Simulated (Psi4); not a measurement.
**TaCl5 (tantalum pentachloride) at wB97X/def2-TZVP (density fitting, core potential)**

Aim: the vertical ionisation energy of TaCl5 (tantalum pentachloride) at wB97X/def2-TZVP (density fitting, core potential), from 2 runs. 

The results are computed with Psi4 1.11.

1 further run of the same task is left out (it didn't finish).

**1. Starting point**

TaCl5 has 6 atoms, charge 0, and is taken as a singlet. As SMILES, `Cl[Ta](Cl)(Cl)(Cl)Cl`. The shape is that of a PBE0-D4/def2-TZVP optimisation.

Bond lengths: Cl1–Ta2 2.274 Å, Ta2–Cl3 2.320 Å, Ta2–Cl4 2.320 Å, Ta2–Cl5 2.274 Å, Ta2–Cl6 2.274 Å. Angles: Cl1–Ta2–Cl3 90.0°, Cl1–Ta2–Cl4 90.0°, Cl1–Ta2–Cl5 120.0°, Cl1–Ta2–Cl6 120.0°, Cl3–Ta2–Cl4 180.0°, Cl3–Ta2–Cl5 90.0°, Cl3–Ta2–Cl6 90.0°, Cl4–Ta2–Cl5 90.0°, Cl4–Ta2–Cl6 90.0°, Cl5–Ta2–Cl6 120.0°.

**2. Energy and forces at wB97X/def2-TZVP (density fitting, core potential)**

The input, cl5ta.py:

```python
import psi4

psi4.set_memory(2200000000)
psi4.set_num_threads(1)
psi4.set_output_file('cl5ta.out', False)

mol = psi4.geometry("""
Cl    -0.945870    -1.732280     1.129070
Ta    -0.000010     0.000020     0.000000
Cl     0.088620    -1.299730    -1.919800
Cl    -0.088890     1.299790     1.919770
Cl     2.262070     0.225440    -0.048090
Cl    -1.315920     1.506750    -1.080940
symmetry c1
no_reorient
no_com
""")

options = {'basis': 'def2-TZVP', 'puream': True, 'e_convergence': 1e-09, 'd_convergence': 1e-08, 'scf_type': 'df', 'dft_radial_points': 99, 'dft_spherical_points': 590}
psi4.set_options(options)

E, wfn = psi4.gradient('WB97X', return_wfn=True)
print('gradient / Eh bohr^-1')
print(E.np.round(6))
print(f'energy = {wfn.energy():.10f} Eh')
```

On the command line:

```sh
python cl5ta.py
```

cl5ta.out (excerpt; [...] marks lines left out):

```text
[...]
    !!!  WARNING: ECP capability is in beta. Please check occupations closely.  !!!
[...]
  Running in c1 symmetry.
[...]
  Nuclear repulsion =  687.025809757522211
[...]
  Multiplicity = 1
[...]
  Nalpha       = 49
  Nbeta        = 49
[...]
    Number of basis functions: 225
[...]
   @DF-RKS iter   1: -2358.11938949212754   -2.15977e-01   3.65242e-03 DIIS/ADIIS
[...]
   @DF-RKS iter  13: -2358.40166851079721   -2.50111e-11   3.86796e-09 DIIS
[...]
    Orbital Energies [Eh]
    ---------------------
    Doubly Occupied:
       1A   -101.527646     2A   -101.527641     3A   -101.527633
       4A   -101.502123     5A   -101.502117     6A     -9.579163
       7A     -9.579158     8A     -9.579150     9A     -9.553966
      10A     -9.553958    11A     -7.335962    12A     -7.335956
      13A     -7.335949    14A     -7.333335    15A     -7.333331
      16A     -7.333324    17A     -7.332022    18A     -7.332017
      19A     -7.332011    20A     -7.309941    21A     -7.309937
      22A     -7.307867    23A     -7.307867    24A     -7.307864
      25A     -7.307863    26A     -3.012667    27A     -1.741197
      28A     -1.741194    29A     -1.737476    30A     -0.990983
      31A     -0.970598    32A     -0.970589    33A     -0.957935
      34A     -0.943123    35A     -0.560370    36A     -0.546103
[...]
  @DF-RKS Final Energy: -2358.40166851079721
   => Energetics <=
    Nuclear Repulsion Energy =            687.0258097575222109
    One-Electron Energy =               -4643.2170030573006443
    Two-Electron Energy =                1710.0387587642374001
    DFT Exchange-Correlation Energy =    -112.2492339752567432
    Empirical Dispersion Energy =           0.0000000000000000
    VV10 Nonlocal Energy =                  0.0000000000000000
    Total Energy =                      -2358.4016685107976627
[...]
 Multipole Moments:
 ------------------------------------------------------------------------------------
     Multipole            Electronic (a.u.)      Nuclear  (a.u.)        Total (a.u.)
 ------------------------------------------------------------------------------------
 L = 1.  Multiply by 2.5417464519 to convert [e a0] to [Debye]
 Dipole X            :         -0.0000378            0.0000756            0.0000378
 Dipole Y            :          0.0004354           -0.0004724           -0.0000370
 Dipole Z            :         -0.0002460            0.0003213            0.0000753
 Magnitude           :                                                    0.0000920
[...]
  -Total Gradient:
     Atom            X                  Y                   Z
    ------   -----------------  -----------------  -----------------
       1        0.000375440865     0.000699776490    -0.000457738809
       2       -0.000001101687     0.000008412735    -0.000001907800
       3       -0.000060582173     0.000670183844     0.001007172577
       4        0.000030278511    -0.000686080691    -0.000997863982
       5       -0.000937596277    -0.000110143306     0.000028555944
       6        0.000538498485    -0.000618125097     0.000443683884
[...]
```

On the terminal:

```text
gradient / Eh bohr^-1
[[ 3.750e-04  7.000e-04 -4.580e-04]
 [-1.000e-06  8.000e-06 -2.000e-06]
 [-6.100e-05  6.700e-04  1.007e-03]
 [ 3.000e-05 -6.860e-04 -9.980e-04]
 [-9.380e-04 -1.100e-04  2.900e-05]
 [ 5.380e-04 -6.180e-04  4.440e-04]]
energy = -2358.4016685108 Eh
```

Wall time 2.2 min (1 thread of Intel Xeon Platinum 8259CL at 2.50GHz (Skylake/Cascade Lake), shared host); peak memory 1.9 GiB.

**3. The doublet cation at the same level**

The input, input.dat:

```
memory 2.2 GB

molecule system {
  1 2
  Cl
  Ta 1 r2
  Cl 2 r3 1 a3
  Cl 2 r4 1 a4 3 d4
  Cl 2 r5 1 a5 3 d5
  Cl 2 r6 5 a6 3 d6

  r2 = 2.273832
  r3 = 2.320094
  a3 = 89.99851
  r4 = 2.32009
  a4 = 89.99966
  d4 = 179.99404
  r5 = 2.273793
  a5 = 119.99093
  d5 = -90.00138
  r6 = 2.273826
  a6 = 119.99948
  d6 = -89.99877
  symmetry c1
}

set globals {
  basis                def2-TZVP
  reference            uks
  puream               true
  e_convergence        1e-09
  d_convergence        1e-08
  scf_type             df
  dft_radial_points    99
  dft_spherical_points 590
  maxiter              100
}

energy_value, wavefunction = gradient("wb97x", return_wfn=True)
oeprop(wavefunction, "QUADRUPOLE", "DIPOLE", "MULLIKEN_CHARGES", title="WB97X")
```

On the command line:

```sh
psi4 -i input.dat -o output.dat -n 1
```

output.dat (excerpt; [...] marks lines left out):

```text
[...]
  Running in c1 symmetry.
[...]
  Nuclear repulsion =  687.025846906517700
[...]
  Multiplicity = 2
[...]
  Nalpha       = 49
  Nbeta        = 48
[...]
    Number of basis functions: 225
[...]
   @DF-UKS iter   1: -2357.70037854353268    3.62256e-01   3.41587e-03 DIIS/ADIIS
[...]
   @DF-UKS iter  36: -2357.97609417869216    1.16415e-10   7.33830e-09 DIIS
[...]
   @S^2 Observed:                7.711269340E-01
[...]
  @DF-UKS Final Energy: -2357.97609417869216
   => Energetics <=
    Nuclear Repulsion Energy =            687.0258469065176996
    One-Electron Energy =               -4623.9420110203227523
    Two-Electron Energy =                1690.9984223656192626
    DFT Exchange-Correlation Energy =    -112.0583524305059342
    Empirical Dispersion Energy =           0.0000000000000000
    VV10 Nonlocal Energy =                  0.0000000000000000
    Total Energy =                      -2357.9760941786921649
[...]
  -Total Gradient:
     Atom            X                  Y                   Z
    ------   -----------------  -----------------  -----------------
       1        0.000010479116    -0.000006297349     0.010019852212
       2        0.000015574646     0.000031097012    -0.051977661594
       3        0.000004830444     0.001770759306     0.013654310435
       4        0.000006546821    -0.001788233021     0.013657473486
       5       -0.014051845032    -0.000003746471     0.006494074646
       6        0.014053219257    -0.000002624175     0.006517619216
[...]
 Multipole Moments:
 ------------------------------------------------------------------------------------
     Multipole            Electronic (a.u.)      Nuclear  (a.u.)        Total (a.u.)
 ------------------------------------------------------------------------------------
 L = 1.  Multiply by 2.5417464519 to convert [e a0] to [Debye]
 Dipole X            :          0.0015497           -0.0013973            0.0001524
 Dipole Y            :          0.0013403           -0.0009318            0.0004085
 Dipole Z            :         -0.8809872           -0.0010966           -0.8820838
 Magnitude           :                                                    0.8820839
 L = 2.  Multiply by 1.3450342976 to convert [e a0^2] to [Debye ang]
 Quadrupole XX       :       -528.2606548          470.8079484          -57.4527064
 Quadrupole XY       :         -0.0149531            0.0151316            0.0001785
[...]
```

Run time: 5.4 min. Hardware: 1 thread of Intel Xeon Platinum 8259CL at 2.50GHz (Skylake/Cascade Lake), shared host; peak memory 1.9 GiB.

**4. Summary of results**

Level: wB97X/def2-TZVP (density fitting, core potential).

| quantity | value |
| --- | --- |
| singlet TaCl5: total energy | -2358.40167 Eh |
| singlet TaCl5: dipole moment | 0.00 D |
| singlet TaCl5: HOMO energy | -11.59 eV |
| singlet TaCl5: LUMO energy | -1.75 eV |
| singlet TaCl5: HOMO–LUMO gap | 9.83 eV |
| singlet TaCl5: largest force on an atom | 0.062 eV/Å |
| doublet cation: total energy | -2357.97609 Eh |
| doublet cation: HOMO energy (highest over α and β) | -16.04 eV |
| doublet cation: LUMO energy (lowest over α and β) | -11.52 eV |
| doublet cation: ⟨S²⟩ | 0.771 |
| doublet cation: largest force on an atom | 2.673 eV/Å |
| vertical ionisation energy (to the doublet cation) | 11.580 eV |

The vertical ionisation energy comes to 11.58 eV (1117 kJ/mol). −ε(HOMO) before ionisation, 11.59 eV, is 0.01 eV above this ionisation energy. Mulliken charges (doublet cation) run from -0.08 on Cl5 to +1.12 on Ta2.
